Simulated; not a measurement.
# BaMgF4: the cell at several levels of theory, part 2 of 3

The system is BaMgF4, fluorite host, a generated structure that needn't be the ground state.

Plane waves. The steps go on from the part before.

## 3. Relaxing with r2SCAN

Start: the result of step 2.

input.yaml

```yaml
crystal:
  lattice:
    - [3.9039676394, 0.0, 0.0]
    - [0.0, 3.9039676394, 0.0]
    - [0.0, 0.0, 5.9444391187]
  atoms:
    - { symbol: Mg, position: [0.0, 0.0, 0.0] }
    - { symbol: F, position: [0.0, 0.5, 0.7910698803] }
    - { symbol: F, position: [0.0, 0.5, 0.2089301197] }
    - { symbol: Ba, position: [0.5, 0.5, 0.5] }
    - { symbol: F, position: [0.5, 0.0, 0.2089301197] }
    - { symbol: F, position: [0.5, 0.0, 0.7910698803] }
kpoints:
  mp_grid: { grid: [6, 6, 4] }
hamiltonian:
  xc: r2scan
scf:
  occupations: { method: fermi_dirac, width: 0.02 }
relax:
  f_tol: 0.005
  cell: {}
output:
  write_density: true
  write_potential: true
  elf: true
  volumetric_format: npy
```

Started as:

```sh
dft run input.yaml --threads 4 --pin off --max-ram 6451MiB --backend cpu --events-out ev --progress --plain --runs-dir out
```

Log:

```text
Warning: RAYON_NUM_THREADS=4 ignored (pool sized by the plan → 4); use --threads N
Engine: dft, aarch64-unknown-linux-gnu
Pseudopotentials: kind: paw
Pseudopotential: Mg, paw, valence charge 10, recommended cutoff 500 eV (meta_gga), Mg.paw
Pseudopotential: F, paw, valence charge 7, recommended cutoff 500 eV (meta_gga), F.paw
Pseudopotential: Ba, paw, valence charge 10, recommended cutoff 500 eV (meta_gga), Ba.paw
Functional definition: r2SCAN
  parameter k0 = 0.174
  parameter k1 = 0.065
  parameter a1 = 4.9479
  exchange = r2scan_x(k0 = k0, k1 = k1, a1 = a1)
  correlation = r2scan_c
Crystal: 6 atoms, lattice volume = 90.599 Å³
Basis set: ecut = 500 eV, 2261 PW (Γ), exchange–correlation on 120×120×180 points (64 copies of the dense FFT grid, shifted against one another)
Bands: 30, of which v1, the nominal top of the filled ones, is band 24 counted from 1 (23 counted from 0)
Symmetry: 16 space group operations
Space group: P4/mmm (ITA 123), of the structure as read, at distance tolerance 4.5e-5 Å
k-points: 30 of 144
Non-local potential: Mg, projectors of the file, l = 0: 3, l = 1: 2, l = 2: 1
Non-local potential: F, projectors of the file, l = 0: 2, l = 1: 2, l = 2: 1
Non-local potential: Ba, projectors of the file, l = 0: 3, l = 1: 2, l = 2: 2, l = 3: 2
PAW form: soft (Blöchl's): semilocal exchange-correlation on the pseudo side does not see the compensation charge
PAW frozen core: Mg, regenerated for the run's functional (the file was generated under x = pbe(κ = 0.804, μ = 0.2195149727645171), c = pbe(β = 0.06672455060314922))
PAW frozen core: F, regenerated for the run's functional (the file was generated under x = pbe(κ = 0.804, μ = 0.2195149727645171), c = pbe(β = 0.06672455060314922))
PAW frozen core: Ba, regenerated for the run's functional (the file was generated under x = pbe(κ = 0.804, μ = 0.2195149727645171), c = pbe(β = 0.06672455060314922))
PAW one-centre angular grid: Mg, 302 points (default); XC on 224 Gauss nodes
PAW one-centre angular grid: F, 302 points (default); XC on 160 Gauss nodes
PAW one-centre angular grid: Ba, 302 points (default); XC on 160 Gauss nodes
Initial density: superposition of atomic densities (neutral atoms: chi_scale 0, normalization atom), corrected by the library's trained network
Initial wavefunctions: pseudopotential atomic-orbital guess
Functional: x = r2scan, c = r2scan; τ floored in thin density (d = 2e-4 eV/Å³)
SCF iter   1: F=—  HF=-11140.500459 eV  |F-HF|=—  |Δ(HF+E_count)|=         —  Δρ=1.07e-2  dr2=1.09e-1  dr2_τ=1.30e-1  ethr=1.77e-3  ⟨swp⟩=9.6  Hψ=4940  notcnv=0  defer=1
preconditioner: auto → Resta (q_TF=auto, 2.454 Å⁻¹)  ε∞=2.9  [insulator: Δε(μ)=6.010 eV  Ē_g=17.671 eV  σ=0.020 eV  W_gap=1.00  n_scr=20 (ndim 8)  ℏωp=24.7 eV  f_vac=0.109  D(μ)=0.00/eV (n_scr^D=0)  ε∞_Penn≈2.9]
SCF iter   2: F=—  HF=-11140.632166 eV  |F-HF|=—  |Δ(HF+E_count)|=   1.32e-1  Δρ=4.55e-3  dr2=9.60e-3  dr2_τ=2.18e-3  ethr=2.26e-4  ⟨swp⟩=3.0  Hψ=1940  notcnv=0  defer=39
SCF iter   3: F=—  HF=-11140.630667 eV  |F-HF|=—  |Δ(HF+E_count)|=   1.50e-3  Δρ=1.70e-3  dr2=2.25e-3  dr2_τ=2.31e-4  ethr=2.00e-5  ⟨swp⟩=2.7  Hψ=1592  notcnv=0  defer=39
SCF iter   4: F=—  HF=-11140.630193 eV  |F-HF|=—  |Δ(HF+E_count)|=   4.73e-4  Δρ=4.00e-4  dr2=8.19e-5  dr2_τ=1.20e-5  ethr=4.68e-6  ⟨swp⟩=2.5  Hψ=1569  notcnv=0  defer=39
SCF iter   5: F=—  HF=-11140.630225 eV  |F-HF|=—  |Δ(HF+E_count)|=   3.16e-5  Δρ=6.67e-5  dr2=3.52e-6  dr2_τ=3.57e-7  ethr=1.71e-7  ⟨swp⟩=2.9  Hψ=1493  notcnv=0  defer=39
SCF iter   6: F=—  HF=-11140.630228 eV  |F-HF|=—  |Δ(HF+E_count)|=   3.16e-6  Δρ=1.12e-5  dr2=1.09e-7  dr2_τ=7.27e-9  ethr=7.34e-9  ⟨swp⟩=2.1  Hψ=1482  notcnv=0  defer=39
SCF iter   7: F=-11140.630228 eV  HF=-11140.630228 eV  |F-HF|=7.03e-9  |Δ(HF+E_count)|=   1.68e-7  Δρ=2.37e-6  dr2=5.63e-9  dr2_τ=4.14e-10  ethr=2.08e-10  ⟨swp⟩=8.0  Hψ=5571  notcnv=0
SCF 1 converged in 7 iterations: F = -11140.630228 eV  dr2 = 5.63e-9
relax step   1: F+E_penalty+E_count = -11140.63022839 eV  Δ(F+E_penalty+E_count) = +0.000e0 eV  max|allowed force component| = 7.933e-2 eV/Å  Δτ_max = 0.0000 Å  P = -2.448 GPa  Ω = 90.599 Å³  (7 SCF iters, dr2 threshold 1.00e-7 eV, accepted)
Crystal: 6 atoms, lattice volume = 87.422 Å³
Basis set: ecut = 500 eV, 2185 PW (Γ), exchange–correlation on 120×120×180 points (64 copies of the dense FFT grid, shifted against one another)
Initial density: handed on by an earlier stage of this run
Initial wavefunctions: those handed on with the density
iter 1 solved again at ethr=2.36e-5 eV; its pass at ethr=3.10e-3 eV (dr2=1.13e-2 eV) is discarded
SCF iter   1: F=—  HF=-11140.623788 eV  |F-HF|=—  |Δ(HF+E_count)|=         —  Δρ=2.41e-3  dr2=1.13e-2  dr2_τ=4.51e-2  ethr=2.36e-5  ⟨swp⟩=2.6  Hψ=5414  notcnv=0
preconditioner: auto → Resta (q_TF=auto, 2.469 Å⁻¹)  ε∞=3.0  [insulator: Δε(μ)=5.774 eV  Ē_g=17.645 eV  σ=0.020 eV  W_gap=1.00  n_scr=20 (ndim 8)  ℏωp=25.1 eV  f_vac=0.101  D(μ)=0.00/eV (n_scr^D=0)  ε∞_Penn≈3.0]
SCF iter   2: F=—  HF=-11140.650655 eV  |F-HF|=—  |Δ(HF+E_count)|=   2.69e-2  Δρ=1.44e-3  dr2=3.03e-3  dr2_τ=1.37e-4  ethr=2.35e-5  ⟨swp⟩=3.8  Hψ=1883  notcnv=0
SCF iter   3: F=—  HF=-11140.650051 eV  |F-HF|=—  |Δ(HF+E_count)|=   6.03e-4  Δρ=7.24e-4  dr2=4.95e-4  dr2_τ=3.94e-5  ethr=6.31e-6  ⟨swp⟩=3.1  Hψ=1568  notcnv=0
SCF iter   4: F=—  HF=-11140.649999 eV  |F-HF|=—  |Δ(HF+E_count)|=   5.23e-5  Δρ=1.76e-4  dr2=2.83e-5  dr2_τ=1.65e-6  ethr=1.03e-6  ⟨swp⟩=2.2  Hψ=1423  notcnv=0  defer=1
SCF iter   5: F=—  HF=-11140.650020 eV  |F-HF|=—  |Δ(HF+E_count)|=   2.12e-5  Δρ=4.54e-5  dr2=1.44e-6  dr2_τ=1.97e-7  ethr=5.90e-8  ⟨swp⟩=2.4  Hψ=1635  notcnv=0  defer=1
SCF iter   6: F=-11140.650022 eV  HF=-11140.650022 eV  |F-HF|=1.06e-7  |Δ(HF+E_count)|=   1.58e-6  Δρ=1.20e-5  dr2=1.49e-7  dr2_τ=8.96e-9  ethr=1.25e-9  ⟨swp⟩=8.2  Hψ=5911  notcnv=0
SCF 2 converged in 6 iterations: F = -11140.650022 eV  dr2 = 1.49e-7
relax step   2: F+E_penalty+E_count = -11140.65002186 eV  Δ(F+E_penalty+E_count) = -1.979e-2 eV  max|allowed force component| = 2.583e-1 eV/Å  Δτ_max = 0.0068 Å  P = +0.352 GPa  Ω = 87.422 Å³  energy of the carried Pulay correction = +1.826e-3 eV  (6 SCF iters, dr2 threshold 6.00e-7 eV, accepted)
Crystal: 6 atoms, lattice volume = 86.829 Å³
Basis set: ecut = 500 eV, 2165 PW (Γ), exchange–correlation on 120×120×180 points (64 copies of the dense FFT grid, shifted against one another)
iter 1 solved again at ethr=1.32e-5 eV; its pass at ethr=3.10e-3 eV (dr2=6.32e-3 eV) is discarded
SCF iter   1: F=—  HF=-11140.632813 eV  |F-HF|=—  |Δ(HF+E_count)|=         —  Δρ=4.17e-3  dr2=6.27e-3  dr2_τ=2.52e-1  ethr=1.32e-5  ⟨swp⟩=2.5  Hψ=5583  notcnv=0
preconditioner: auto → Resta (q_TF=auto, 2.472 Å⁻¹)  ε∞=3.1  [insulator: Δε(μ)=5.594 eV  Ē_g=17.574 eV  σ=0.020 eV  W_gap=1.00  n_scr=20 (ndim 8)  ℏωp=25.2 eV  f_vac=0.103  D(μ)=0.00/eV (n_scr^D=0)  ε∞_Penn≈3.1]
SCF iter   2: F=—  HF=-11140.661881 eV  |F-HF|=—  |Δ(HF+E_count)|=   2.91e-2  Δρ=1.80e-3  dr2=1.02e-3  dr2_τ=2.50e-4  ethr=1.31e-5  ⟨swp⟩=3.2  Hψ=1855  notcnv=0
SCF iter   3: F=—  HF=-11140.661906 eV  |F-HF|=—  |Δ(HF+E_count)|=   2.48e-5  Δρ=7.27e-4  dr2=1.98e-4  dr2_τ=4.13e-5  ethr=2.13e-6  ⟨swp⟩=2.1  Hψ=1628  notcnv=0
SCF iter   4: F=—  HF=-11140.661902 eV  |F-HF|=—  |Δ(HF+E_count)|=   3.67e-6  Δρ=2.28e-4  dr2=2.91e-5  dr2_τ=2.64e-6  ethr=4.13e-7  ⟨swp⟩=2.6  Hψ=1430  notcnv=0
SCF iter   5: F=—  HF=-11140.661902 eV  |F-HF|=—  |Δ(HF+E_count)|=   6.21e-8  Δρ=5.24e-5  dr2=1.48e-6  dr2_τ=1.78e-7  ethr=6.07e-8  ⟨swp⟩=2.0  Hψ=1339  notcnv=0
SCF iter   6: F=-11140.661902 eV  HF=-11140.661902 eV  |F-HF|=4.55e-9  |Δ(HF+E_count)|=   1.61e-7  Δρ=7.99e-6  dr2=5.63e-8  dr2_τ=4.43e-9  ethr=1.25e-9  ⟨swp⟩=8.4  Hψ=6046  notcnv=0
SCF 3 converged in 6 iterations: F = -11140.661902 eV  dr2 = 5.63e-8
relax step   3: F+E_penalty+E_count = -11140.66190238 eV  Δ(F+E_penalty+E_count) = -1.188e-2 eV  max|allowed force component| = 9.319e-2 eV/Å  Δτ_max = 0.0319 Å  P = +0.158 GPa  Ω = 86.829 Å³  energy of the carried Pulay correction = +2.179e-3 eV  (6 SCF iters, dr2 threshold 6.00e-7 eV, accepted)
Crystal: 6 atoms, lattice volume = 87.182 Å³
Basis set: ecut = 500 eV, 2181 PW (Γ), exchange–correlation on 120×120×180 points (64 copies of the dense FFT grid, shifted against one another)
iter 1 solved again at ethr=1.05e-6 eV; its pass at ethr=3.10e-3 eV (dr2=5.05e-4 eV) is discarded
SCF iter   1: F=—  HF=-11140.659255 eV  |F-HF|=—  |Δ(HF+E_count)|=         —  Δρ=1.11e-3  dr2=4.81e-4  dr2_τ=1.82e-2  ethr=1.05e-6  ⟨swp⟩=2.1  Hψ=5064  notcnv=0
preconditioner: auto → Resta (q_TF=auto, 2.470 Å⁻¹)  ε∞=3.0  [insulator: Δε(μ)=5.695 eV  Ē_g=17.591 eV  σ=0.020 eV  W_gap=1.00  n_scr=20 (ndim 8)  ℏωp=25.2 eV  f_vac=0.105  D(μ)=0.00/eV (n_scr^D=0)  ε∞_Penn≈3.0]
SCF iter   2: F=—  HF=-11140.663295 eV  |F-HF|=—  |Δ(HF+E_count)|=   4.04e-3  Δρ=4.37e-4  dr2=6.38e-5  dr2_τ=1.58e-5  ethr=1.00e-6  ⟨swp⟩=2.4  Hψ=1761  notcnv=0
SCF iter   3: F=—  HF=-11140.663302 eV  |F-HF|=—  |Δ(HF+E_count)|=   7.23e-6  Δρ=1.33e-4  dr2=7.59e-6  dr2_τ=9.62e-7  ethr=1.33e-7  ⟨swp⟩=2.0  Hψ=1261  notcnv=0
SCF iter   4: F=—  HF=-11140.663304 eV  |F-HF|=—  |Δ(HF+E_count)|=   1.95e-6  Δρ=3.46e-5  dr2=7.00e-7  dr2_τ=7.00e-8  ethr=1.58e-8  ⟨swp⟩=2.0  Hψ=1410  notcnv=0
SCF iter   5: F=-11140.663304 eV  HF=-11140.663304 eV  |F-HF|=2.09e-8  |Δ(HF+E_count)|=   4.75e-8  Δρ=1.40e-5  dr2=1.34e-7  dr2_τ=1.10e-8  ethr=1.13e-9  ⟨swp⟩=8.0  Hψ=6001  notcnv=0
SCF 4 converged in 5 iterations: F = -11140.663304 eV  dr2 = 1.34e-7
relax step   4: F+E_penalty+E_count = -11140.66330431 eV  Δ(F+E_penalty+E_count) = -1.402e-3 eV  max|allowed force component| = 4.406e-3 eV/Å  Δτ_max = 0.0085 Å  P = -0.028 GPa  Ω = 87.182 Å³  energy of the carried Pulay correction = +1.969e-3 eV  (5 SCF iters, dr2 threshold 5.43e-7 eV, accepted)
Crystal: 6 atoms, lattice volume = 87.147 Å³
iter 1 solved again at ethr=5.49e-9 eV; its pass at ethr=3.10e-3 eV (dr2=2.63e-6 eV) is discarded
SCF iter   1: F=—  HF=-11140.663320 eV  |F-HF|=—  |Δ(HF+E_count)|=         —  Δρ=6.72e-5  dr2=2.80e-6  dr2_τ=4.45e-5  ethr=5.49e-9  ⟨swp⟩=2.0  Hψ=4903  notcnv=0
preconditioner: auto → Resta (q_TF=auto, 2.470 Å⁻¹)  ε∞=3.0  [insulator: Δε(μ)=5.683 eV  Ē_g=17.593 eV  σ=0.020 eV  W_gap=1.00  n_scr=20 (ndim 8)  ℏωp=25.2 eV  f_vac=0.105  D(μ)=0.00/eV (n_scr^D=0)  ε∞_Penn≈3.0]
SCF iter   2: F=—  HF=-11140.663332 eV  |F-HF|=—  |Δ(HF+E_count)|=   1.17e-5  Δρ=2.99e-5  dr2=4.91e-7  dr2_τ=6.92e-8  ethr=5.49e-9  ⟨swp⟩=2.0  Hψ=1470  notcnv=0
SCF iter   3: F=—  HF=-11140.663332 eV  |F-HF|=—  |Δ(HF+E_count)|=   5.33e-8  Δρ=7.73e-6  dr2=4.16e-8  dr2_τ=4.26e-9  ethr=1.02e-9  ⟨swp⟩=2.1  Hψ=1269  notcnv=0
SCF iter   4: F=-11140.663332 eV  HF=-11140.663332 eV  |F-HF|=7.46e-11  |Δ(HF+E_count)|=   2.05e-9  Δρ=2.58e-6  dr2=4.38e-9  dr2_τ=4.11e-10  ethr=1.49e-11  ⟨swp⟩=7.1  Hψ=5220  notcnv=0
SCF 5 converged in 4 iterations: F = -11140.663332 eV  dr2 = 4.38e-9
relax step   5: F+E_penalty+E_count = -11140.66333217 eV  Δ(F+E_penalty+E_count) = -2.785e-5 eV  max|allowed force component| = 4.960e-4 eV/Å  Δτ_max = 0.0004 Å  P = +0.002 GPa  Ω = 87.147 Å³  energy of the carried Pulay correction = +1.990e-3 eV  (4 SCF iters, dr2 threshold 7.16e-9 eV, accepted)
Initial wavefunctions: pseudopotential atomic-orbital guess (no wavefunctions were taken with the density)
iter 1 solved again at ethr=7.92e-7 eV; its pass at ethr=3.10e-3 eV (dr2=3.80e-4 eV) is discarded
SCF iter   1: F=—  HF=-11140.661007 eV  |F-HF|=—  |Δ(HF+E_count)|=         —  Δρ=1.65e-4  dr2=2.36e-6  dr2_τ=8.80e-6  ethr=7.92e-7  ⟨swp⟩=3.1  Hψ=7297  notcnv=0
preconditioner: auto → Resta (q_TF=auto, 2.470 Å⁻¹)  ε∞=3.0  [insulator: Δε(μ)=5.684 eV  Ē_g=17.593 eV  σ=0.020 eV  W_gap=1.00  n_scr=20 (ndim 8)  ℏωp=25.2 eV  f_vac=0.105  D(μ)=0.00/eV (n_scr^D=0)  ε∞_Penn≈3.0]
SCF iter   2: F=—  HF=-11140.661012 eV  |F-HF|=—  |Δ(HF+E_count)|=   5.11e-6  Δρ=8.30e-5  dr2=6.99e-7  dr2_τ=1.16e-6  ethr=4.92e-9  ⟨swp⟩=2.0  Hψ=1549  notcnv=0
SCF iter   3: F=—  HF=-11140.661013 eV  |F-HF|=—  |Δ(HF+E_count)|=   1.35e-6  Δρ=2.20e-5  dr2=1.21e-7  dr2_τ=5.56e-8  ethr=1.46e-9  ⟨swp⟩=2.0  Hψ=1471  notcnv=0
SCF iter   4: F=—  HF=-11140.661013 eV  |F-HF|=—  |Δ(HF+E_count)|=   1.29e-8  Δρ=1.97e-6  dr2=1.82e-9  dr2_τ=2.75e-10  ethr=2.52e-10  ⟨swp⟩=2.1  Hψ=1468  notcnv=0
SCF iter   5: F=—  HF=-11140.661013 eV  |F-HF|=—  |Δ(HF+E_count)|=  9.90e-10  Δρ=5.99e-7  dr2=1.74e-10  dr2_τ=2.83e-11  ethr=3.79e-12  ⟨swp⟩=2.0  Hψ=1514  notcnv=0
SCF iter   6: F=-11140.661013 eV  HF=-11140.661013 eV  |F-HF|=9.09e-12  |Δ(HF+E_count)|=  9.09e-12  Δρ=1.58e-7  dr2=1.41e-11  dr2_τ=1.27e-12  ethr=1.00e-12  ⟨swp⟩=6.2  Hψ=4234  notcnv=0
SCF 6 converged in 6 iterations: F = -11140.661013 eV  dr2 = 1.41e-11
relax step   6: F+E_penalty+E_count = -11140.66101302 eV  Δ(F+E_penalty+E_count) = +2.319e-3 eV  max|allowed force component| = 2.240e-4 eV/Å  Δτ_max = 0.0000 Å  P = +0.029 GPa  Ω = 87.147 Å³  stress off target by 3.18e-2 GPa  SCF on the basis re-selected at this cell (its energy is not comparable with the rows above)  (6 SCF iters)
basis re-selected at this cell: Δ(F+E_penalty+E_count) = +2.319e-3 eV, ΔP = +0.027 GPa vs the last step (what re-selecting the basis moved, of the pressure what is left beyond the Pulay correction that the steps carried, after the strain that the cell walked since its last selection, with what the two solves' SCF thresholds leave and, on support functions, any second-order correction that the steps lacked; it is no measure of the basis error at this ecutwfc). This SCF's stress stands 3.18e-2 GPa from its target on what of the cell is left free (relax.cell.stress_tol is 5.00e-2 GPa) and its largest allowed force component is 2.24e-4 eV/Å (relax.f_tol is 5.00e-3 eV/Å): within both
SCF converged after 6 iterations
Free energy (F): -11140.661013 eV
Harris-Foulkes:  -11140.661013 eV  (|F-HF|=9.09e-12)
Internal energy: -11140.661013 eV  (E = F + TS)
E sigma→0 (E₀):  -11140.661013 eV
Fermi energy:    6.493270 eV
--- Per-component energies (eV) ---
  E_band       = -517.775062
  E_kinetic    = 1083.822013
  E_local      = -4287.775259  (includes V_loc(G=0)·N_el)
  E_nonlocal   = 442.281846
  E_hartree    = 1608.207651
  E_xc         = -505.604705
  E_vxc        = -658.220213  (∫ρ·V_xc dr)
  E_paw        = -6361.254276  (= ΣΔE_a)
  E_vpaw       = -358.740629  (= ΣTr[D̂ρ^β])
  E_aug_tail   = 0.004284  (compensation charges beyond the density's cutoff)
  E_vtau       = 44.437408  (kinetic-family band-sum trace: ∫τ·v_τ [+ j·A + Jᵃ·Aᵃ] dr)
  E_ewald      = -3120.261210
  E_core_change = -0.081358  (= ΣΔE_core)
  E_smearing   = -0.000000  (= −TS)
  E_closure    = 0.000000  (closes the sum)
  Σ components = -11140.661013   (vs F -11140.661013, Δ=0.00e0)
--- Forces (eV/Å), atoms counted from 1 ---
  atom   1  Mg    -0.00000000     0.00000000    -0.00000000
  atom   2  F     -0.00000000     0.00000000    -0.00022396
  atom   3  F      0.00000000     0.00000000     0.00022396
  atom   4  Ba     0.00000000    -0.00000000     0.00000000
  atom   5  F     -0.00000000     0.00000000     0.00022396
  atom   6  F      0.00000000     0.00000000    -0.00022396
  max |Σ_I F_I| component: 8.68e-30 eV/Å
--- Stress (GPa, compression-positive) ---
        0.026973       0.000000       0.000000
        0.000000       0.026973       0.000000
        0.000000       0.000000       0.031797
  P = ⅓ Tr σ = 0.0286 GPa (0.286 kbar)
--- Band table (eV; the first three rows and the last of 30) ---
  k-point 0: bands = ["-71.4867", "-36.6127", "-36.5657", "-36.5657", "-20.4179", "-17.6004", "-17.4341", "-17.2380", "-16.9202", "-4.8404", "-4.8404", "-4.4102", "0.7443", "1.3471", "1.4207", "1.4207", "1.5149", "1.5149", "3.1392", "3.1392", "3.1658", "3.1658", "3.1982", "3.2742", "9.3190", "11.8908", "12.4724", "14.7273", "14.9133", "16.4077"]
  k-point 1: bands = ["-71.4867", "-36.6127", "-36.5657", "-36.5657", "-20.4031", "-17.8327", "-17.2272", "-17.2082", "-16.9320", "-4.8360", "-4.8360", "-4.4638", "1.0017", "1.1389", "1.1389", "1.5199", "1.8041", "1.8041", "2.9499", "2.9574", "3.0117", "3.0117", "3.2998", "3.2998", "9.6262", "11.9254", "12.6359", "14.1812", "14.9283", "16.3059"]
  k-point 2: bands = ["-71.4867", "-36.6127", "-36.5657", "-36.5657", "-20.3879", "-17.9589", "-17.2154", "-17.0888", "-16.9449", "-4.8316", "-4.8316", "-4.5159", "1.0061", "1.0061", "1.3664", "1.7749", "1.9469", "1.9469", "2.5244", "2.6366", "2.9474", "2.9474", "3.3683", "3.3683", "9.9893", "11.8441", "12.8014", "13.9432", "14.9437", "15.9662"]
  k-point 29: bands = ["-71.4866", "-36.6115", "-36.5688", "-36.5688", "-19.8985", "-17.5237", "-17.5237", "-17.2909", "-17.2909", "-5.3027", "-5.3027", "-5.1157", "0.1188", "0.6118", "1.2821", "1.2821", "1.5543", "2.3025", "3.0713", "3.3245", "3.3289", "3.4693", "3.5315", "3.5315", "9.8815", "14.5437", "14.5437", "15.5815", "15.8047", "15.8889"]
--- Relaxed structure (5 steps of the walk, 5 accepted, 1 SCFs on fresh bases) ---
  F+E_penalty+E_count = -11140.66101302 eV   max|allowed force component| = 2.240e-4 eV/Å   (the final SCF, on the basis selected at the relaxed cell)
  cell:  # Å, volume = 87.1467 Å³
    - [3.8349710224496625, -8.631896547448711e-35, 0.0]
    - [-8.631896547448711e-35, 3.8349710224496625, 0.0]
    - [0.0, 0.0, 5.925526016968227]
  atoms:
    - { symbol: Mg, position: [-6.503010698639147e-34, 4.1110525715560484e-35, -2.431857518903282e-20] }
    - { symbol: F, position: [4.357876313840488e-34, 0.49999999999999994, 0.793936408147701] }
    - { symbol: F, position: [1.2247243139442268e-33, 0.49999999999999994, 0.20606359185229947] }
    - { symbol: Ba, position: [0.49999999999999994, 0.49999999999999994, 0.5000000000000001] }
    - { symbol: F, position: [0.49999999999999994, -1.5621999771912984e-34, 0.20606359185229947] }
    - { symbol: F, position: [0.49999999999999994, -1.5621999771912984e-34, 0.793936408147701] }
```

Wall time 18 s (4 threads of Arm Neoverse V1, shared host); peak memory 0.62 GiB.

Step by step:

```
step  energy change (meV/atom)  largest force (eV/Å)  pressure (GPa)  volume (Å³/atom)
   1                       0.0                0.0793           -2.45            15.100
   2                      -3.3                0.2583            0.35            14.570
   3                      -5.3                0.0932            0.16            14.471
   4                      -5.5                0.0044           -0.03            14.530
   5                      -5.5                0.0005            0.00            14.524
   6                      -5.1                0.0002            0.03            14.524
```

Step 6 solves the same cell on a plane-wave basis chosen anew, so the energy can jump there without a move.

The table lists every geometry solved, with passes on a fresh basis, whose energies don't compare exactly with the rows above.

|  | before | after | change |
| --- | --- | --- | --- |
| a (Å) | 3.904 | 3.835 | -1.77 % |
| c (Å) | 5.944 | 5.926 | -0.32 % |
| volume (Å³/atom) | 15.100 | 14.524 | -3.81 % |
| shortest distance (Å) | 2.314 | 2.273 | -1.74 % |
| space group | P4/mmm | P4/mmm | same |

(Part 2 of 3 ends here.)
